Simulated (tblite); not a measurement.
# C2H3OSi− (SMILES C#C[SiH-]O) at GFN2-xTB

Aim: the vertical singlet–triplet gap of C2H3OSi− at GFN2-xTB, from 2 runs. 

Program for the calculation: tblite 0.8.0.

6 further runs of the same task are left out: 4 that didn't finish, 2 set aside as unsound or not needed.

## (1) Starting point

C2H3OSi−: 7 atoms, total charge -1, spin state singlet. As SMILES, `C#C[SiH-]O`. The shape is that of a GFN2-xTB optimisation. This is one conformer, not always the lowest.

Bond lengths: C1–C2 1.210 Å, C2–Si3 1.877 Å, Si3–O4 1.707 Å, C1–H5 1.062 Å, Si3–H6 1.545 Å, O4–H7 0.960 Å. Angles: C1–C2–Si3 163.0°, C2–Si3–O4 104.5°, C2–C1–H5 177.0°, C2–Si3–H6 96.7°, O4–Si3–H6 101.0°, Si3–O4–H7 115.9°.

## (2) Energy and gradient at GFN2-xTB

Contents of xtb_job.py:

```python
import json
import numpy as np
from tblite.interface import Calculator
from tblite.interface import symbols_to_numbers

geometry = """
C      0.278280    -1.900130     0.555930
C      0.051020    -0.720690     0.409490
Si    -0.812320     0.943300     0.315570
O     -0.622890     1.433570    -1.308500
H      0.532100    -2.924350     0.678900
H      0.301610     1.764520     1.003210
H      0.272210     1.403770    -1.654600
"""
lines = [l.split() for l in geometry.strip().splitlines()]
symbols = [l[0] for l in lines]
numbers = np.array(symbols_to_numbers(symbols))
positions = np.array([l[1:4] for l in lines], float) / 0.5291772

calc = Calculator("GFN2-xTB", numbers, positions, charge=-1, uhf=0)
calc.set("verbosity", 0)
calc.set("accuracy", 0.1)
calc.add("spin-polarization", 1.0)
wfn = calc.singlepoint()

print(f"Total energy: {wfn.get('energy'):.8f} Eh")
eps = np.atleast_2d(wfn.get("orbital-energies")) * 27.211386
occ = np.atleast_2d(wfn.get("orbital-occupations"))
filled = occ.sum(axis=0) if eps.shape[0] == 1 else occ[0]
homo = np.nonzero(filled > 0.5)[0].max()
print(f"HOMO {eps[0, homo]:.4f} eV")
if homo + 1 < eps.shape[1]:
    print(f"LUMO {eps[0, homo + 1]:.4f} eV, gap {eps[0, homo + 1] - eps[0, homo]:.4f} eV")
mu = wfn.get("dipole") * 2.541746
print(f"dipole: {np.linalg.norm(mu):.4f} D, components " + " ".join(f"{c:.4f}" for c in mu))
q = wfn.get("charges")
g = wfn.get("gradient")
print("atom     charge      dE/dx        dE/dy        dE/dz   (Eh/bohr)")
for i, s in enumerate(symbols):
    print(f"{s:<2}{i + 1:<3} {q[i]:9.4f} {g[i, 0]:12.7f} {g[i, 1]:12.7f} {g[i, 2]:12.7f}")
print(f"gradient norm {np.linalg.norm(g):.6f} Eh/bohr")
out = {k: np.asarray(wfn.get(k)).tolist() for k in ("energy", "gradient", "charges", "dipole", "orbital-energies", "orbital-occupations")}
out.update(symbols=symbols, positions=(positions * 0.529177210903).tolist())
json.dump(out, open("results.json", "w"))
```

Command:

```
python xtb_job.py
```

The log of the run:

```text
Total energy: -11.68040297 Eh
HOMO -1.7734 eV
LUMO 1.0504 eV, gap 2.8238 eV
dipole: 4.2889 D, components 3.4779 -2.2721 -1.0662
atom     charge      dE/dx        dE/dy        dE/dz   (Eh/bohr)
C 1     -0.1857   -0.0001051    0.0004157    0.0000130
C 2     -0.1921   -0.0000134   -0.0002092    0.0000207
Si3      0.1756    0.0000088   -0.0000957   -0.0000696
O 4     -0.6273   -0.0000920   -0.0000193    0.0001460
H 5     -0.0606    0.0000549   -0.0001015   -0.0000080
H 6     -0.3023    0.0000320   -0.0000250    0.0000130
H 7      0.1923    0.0001148    0.0000350   -0.0001151
gradient norm 0.000562 Eh/bohr
```

Run time: 0.23 s. Hardware: 1 thread of Intel Xeon at 2.70GHz, shared host.

## (3) The triplet

Contents of input.xyz:

```xyz
7
start geometry
C      0.278280    -1.900130     0.555930
C      0.051020    -0.720690     0.409490
Si    -0.812320     0.943300     0.315570
O     -0.622890     1.433570    -1.308500
H      0.532100    -2.924350     0.678900
H      0.301610     1.764520     1.003210
H      0.272210     1.403770    -1.654600
```

Contents of job.py:

```python
# GFN2-xTB energy and gradient
import json
import numpy as np
from tblite.interface import Calculator
from tblite.interface import symbols_to_numbers

symbols = list(map(str, np.loadtxt("input.xyz", skiprows=2, usecols=0, dtype=str, ndmin=1)))
numbers = np.array(symbols_to_numbers(symbols))
positions = np.loadtxt("input.xyz", skiprows=2, usecols=(1, 2, 3), ndmin=2) / 0.529177210903

xtb = Calculator("GFN2-xTB", numbers, positions, charge=-1, uhf=2)
xtb.set("verbosity", 0)
xtb.set("accuracy", 0.1)
xtb.add("spin-polarization", 1.0)
res = xtb.singlepoint()

print(f"total energy: {res.get('energy') * 627.5095:.8f} kcal/mol")
eps = np.atleast_2d(res.get("orbital-energies")) * 27.211386
occ = np.atleast_2d(res.get("orbital-occupations"))
filled = occ.sum(axis=0) if eps.shape[0] == 1 else occ[0]
homo = np.nonzero(filled > 0.5)[0].max()
print("  MO   occupation   energy/eV")
for i in range(max(0, homo - 4), min(eps.shape[1], homo + 5)):
    print(f"{i + 1:4d} {filled[i]:10.4f} {eps[0, i]:12.4f}")
mu = res.get("dipole") * 2.541746
print(f"Dipole moment: {np.linalg.norm(mu):.4f} D, components " + " ".join(f"{c:.4f}" for c in mu))
q = res.get("charges")
g = res.get("gradient")
print("atom     charge      dE/dx        dE/dy        dE/dz   (Eh/bohr)")
for i, s in enumerate(symbols):
    print(f"{s:<2}{i + 1:<3} {q[i]:9.4f} {g[i, 0]:12.7f} {g[i, 1]:12.7f} {g[i, 2]:12.7f}")
print(f"gradient norm {np.linalg.norm(g):.6f} Eh/bohr")
out = {k: np.asarray(res.get(k)).tolist() for k in ("energy", "gradient", "charges", "dipole", "orbital-energies", "orbital-occupations")}
out.update(symbols=symbols, positions=(positions * 0.529177210903).tolist())
json.dump(out, open("results.json", "w"))
```

Command:

```
python job.py
```

The log of the run:

```text
total energy: -7269.96622854 kcal/mol
  MO   occupation   energy/eV
   8     1.0000      -4.8355
   9     1.0000      -4.4640
  10     1.0000      -4.4016
  11     1.0000      -2.2319
  12     0.9968       0.8922
  13     0.0032       1.1885
  14     0.0000       2.4190
  15     0.0000       3.1386
  16     0.0000       6.0716
Dipole moment: 2.5164 D, components 2.1896 -0.9905 -0.7463
atom     charge      dE/dx        dE/dy        dE/dz   (Eh/bohr)
C 1     -0.2160   -0.0053836    0.0558025   -0.0089353
C 2     -0.2096    0.0018550   -0.0587779    0.0155530
Si3      0.2001   -0.0092408    0.0044973   -0.0025281
O 4     -0.6256    0.0030024   -0.0029628    0.0082646
H 5     -0.0781    0.0020039    0.0005251   -0.0011732
H 6     -0.2639    0.0044751   -0.0040414   -0.0072589
H 7      0.1931    0.0032880    0.0049572   -0.0039220
gradient norm 0.085244 Eh/bohr
```

It took 0.29 s on 1 thread of Intel Xeon at 2.70GHz, shared host.

## (4) What came out

At GFN2-xTB:

| quantity | value |
| --- | --- |
| singlet: total energy | -11.68040 Eh |
| singlet: HOMO energy | -1.77 eV |
| singlet: LUMO energy | 1.05 eV |
| singlet: HOMO–LUMO gap | 2.82 eV |
| singlet: largest force on an atom | 0.022 eV/Å |
| triplet: total energy | -11.58543 Eh |
| triplet: HOMO energy (as the program lists it) | 0.89 eV |
| triplet: LUMO energy (as the program lists it) | 1.19 eV |
| triplet: largest force on an atom | 3.128 eV/Å |
| vertical energy of the triplet above the singlet | 2.584 eV |

In words: At this shape the triplet lies 2.58 eV (60 kcal/mol) above the singlet. Mulliken charges (singlet) run from -0.63 on O4 to +0.19 on H7. Mulliken charges (triplet) run from -0.63 on O4 to +0.20 on Si3. The HOMO (triplet) lies at positive energy, 0.89 eV: the electron is unbound at this level or held by a compact basis; values depend on the basis.
